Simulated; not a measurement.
# TaMn3: the cost of one run

Computed with an electronic-structure code (DFT PBEsol, scalar-relativistic, plane waves, PAW, unless a step's input says otherwise).

3 further runs of the same task are left out: 2 that didn't finish, 1 set aside as unsound or not needed.

### 1 Starting point

Symmetry: P6_3/mmc, No. 194, hexagonal system. The conventional cell has a = 5.522 Å, b = 5.522 Å, c = 4.340 Å, α = 90.00°, β = 90.00°, γ = 120.00°. Around Ta (site symmetry -6m2) lie 12 Ru at 2.70 to 2.76 Å. Ru (site symmetry mm2) is surrounded by 8 Ru at 2.69 to 2.77 Å and 4 Ta at 2.70 to 2.76 Å.

Coordinates:

```
Ta Ru
1.0
     5.52185    0.00000    0.00000
    -2.76093    4.78207    0.00000
     0.00000    0.00000    4.34016
Ta Ru
2 6
Direct
  0.66667 0.33333 0.25000
  0.33333 0.66667 0.75000
  0.33198 0.16599 0.75000
  0.83401 0.16599 0.75000
  0.83401 0.66802 0.75000
  0.66802 0.83401 0.25000
  0.16599 0.83401 0.25000
  0.16599 0.33198 0.25000
```

It goes back to an entry of the Materials Project, which need not be the stable form.

This cell was relaxed beforehand with the same method: volume 14.33 Å³/atom, gap on the mesh none (metal).

### 2 Ru → Mn: the starting cell

The start of TaMn3: fractional positions of relaxed TaRu3, cell scaled by 0.976, a guess from tabulated radii. Atoms that may carry a moment start with parallel spins.

### 3 Probe: one point at the start (TaMn3)

File input.yaml:

```yaml
crystal:
  lattice:
    - [5.3904328041, 0.0, 0.0]
    - [-2.6952164021, 4.6682517457, 0.0]
    - [0.0, 0.0, 4.2368597579]
  atoms:
    - { symbol: Ta, position: [0.6666666667, 0.3333333333, 0.25] }
    - { symbol: Ta, position: [0.3333333333, 0.6666666667, 0.75] }
    - { symbol: Mn, position: [0.3319807998, 0.1659903999, 0.75], spin: 4.0 }
    - { symbol: Mn, position: [0.8340096001, 0.1659903999, 0.75], spin: 4.0 }
    - { symbol: Mn, position: [0.8340096001, 0.6680192002, 0.75], spin: 4.0 }
    - { symbol: Mn, position: [0.6680192002, 0.8340096001, 0.25], spin: 4.0 }
    - { symbol: Mn, position: [0.1659903999, 0.8340096001, 0.25], spin: 4.0 }
    - { symbol: Mn, position: [0.1659903999, 0.3319807998, 0.25], spin: 4.0 }
basis:
  ecutwfc: 420
kpoints:
  mp_grid: { grid: [6, 6, 4] }
hamiltonian:
  xc: pbesol
scf:
  occupations: { method: gaussian, width: 0.1 }
  lower_state_search: "off"
output:
  forces: true
  stress: true
  eigenvalues: true
  populations: true
magnetization:
  spin_polarized: true
```

Command:

```
$ dft run input.yaml --threads 2 --pin off --max-ram 5120MiB --backend cpu --events-out ev --progress --plain --runs-dir out
```

Q: Estimate wall time and peak memory on 2 threads of AMD EPYC 7R43 (Zen 3), shared host.

About 26 s, with a peak of 0.64 GiB.
